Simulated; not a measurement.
# Ti2Ag: one candidate of a structure search

Aim: relax a trial structure of Ti2Ag and see where it ends.

Computed with an electronic-structure code (DFT PBE, scalar-relativistic, plane waves, PAW, unless a step's input says otherwise).

## (1) The starting structure

It takes space group P4_2/nmc (No. 137, tetragonal). Conventional cell: a = 3.251 Å, b = 3.251 Å, c = 9.187 Å, α = 90.00°, β = 90.00°, γ = 90.00°. Around Ti (site symmetry 2mm) lie 2 Ag at 2.08 Å. Around Ag (site symmetry -4m2) lie 4 Ti at 2.08 Å.

Coordinates:

```cif
data_structure
_symmetry_space_group_name_H-M 'P4_2/nmc:1'
_symmetry_Int_Tables_number 137
_cell_length_a 3.2507
_cell_length_b 3.2507
_cell_length_c 9.1867
_cell_angle_alpha 90.000
_cell_angle_beta 90.000
_cell_angle_gamma 90.000
_cell_volume 97.07
loop_
_atom_site_label
_atom_site_type_symbol
_atom_site_symmetry_multiplicity
_atom_site_Wyckoff_symbol
_atom_site_fract_x
_atom_site_fract_y
_atom_site_fract_z
_atom_site_occupancy
Ti1 Ti 4 d 0.50000 0.00000 0.14120 1
Ag1 Ag 2 b 0.50000 0.50000 0.00000 1
```

Recipe of the guess: species swapped into a database cell of HgI2 (P4_2/nmc, No. 137), with Ag on the Hg sites and Ti on the I sites. Lengths come from tabulated atomic sizes and are only a guess.

## (2) The guess as it stands, on a coarse mesh

input.yaml

```yaml
crystal:
  lattice:
    - [3.2506557, 0.0, 0.0]
    - [0.0, 3.2506557, 0.0]
    - [0.0, 0.0, 9.18670027]
  atoms:
    - { symbol: Ti, position: [0.5, 0.0, 0.14120001] }
    - { symbol: Ti, position: [0.5, 0.0, 0.64120001] }
    - { symbol: Ti, position: [0.0, 0.5, 0.35879999] }
    - { symbol: Ti, position: [0.0, 0.5, 0.85879999] }
    - { symbol: Ag, position: [0.5, 0.5, 0.0] }
    - { symbol: Ag, position: [0.0, 0.0, 0.5] }
basis:
  ecutwfc: 420
kpoints:
  mp_grid: { grid: [6, 6, 2] }
hamiltonian:
  xc: pbe
scf:
  occupations: { method: gaussian, width: 0.1 }
  lower_state_search: "off"
output:
  forces: true
  stress: true
  eigenvalues: true
```

Started as:

```
> dft run input.yaml --threads 1 --pin off --max-ram 2560MiB --backend cpu --events-out ev --progress --plain --runs-dir out
```

The program printed (excerpt; [...] marks lines left out):

```text
[...]
SCF converged after 7 iterations
Free energy (F): -25162.306349 eV
[...]
E sigma→0 (E₀):  -25162.285424 eV
Entropy (-TS):   -0.041850 eV (-6.975 meV/atom)
Fermi energy:    16.399279 eV
[...]
--- Forces (eV/Å), atoms counted from 1 ---
  atom   1  Ti     0.00000000     0.00000000    11.44558926
  atom   2  Ti     0.00000000     0.00000000    11.44558926
  atom   3  Ti     0.00000000     0.00000000   -11.44558926
  atom   4  Ti     0.00000000     0.00000000   -11.44558926
  atom   5  Ag     0.00000000     0.00000000     0.00000000
  atom   6  Ag     0.00000000     0.00000000    -0.00000000
[...]
--- Stress (GPa, compression-positive) ---
       69.820759       0.000000       0.000000
        0.000000      69.820759       0.000000
        0.000000       0.000000      86.214374
  P = ⅓ Tr σ = 75.2853 GPa (752.853 kbar)
--- Band table (eV; the first three rows and the last of 20) ---
[...]
```

It took 4.2 s on 1 thread of Arm Neoverse V2, shared host; peak memory 0.39 GiB.

From the probe: pressure 75.3 GPa, largest force 11.45 eV/Å, gap on this mesh none (metal). A guess like this is first relaxed loosely on the coarse mesh.

(Continued in part 2 of 3.)
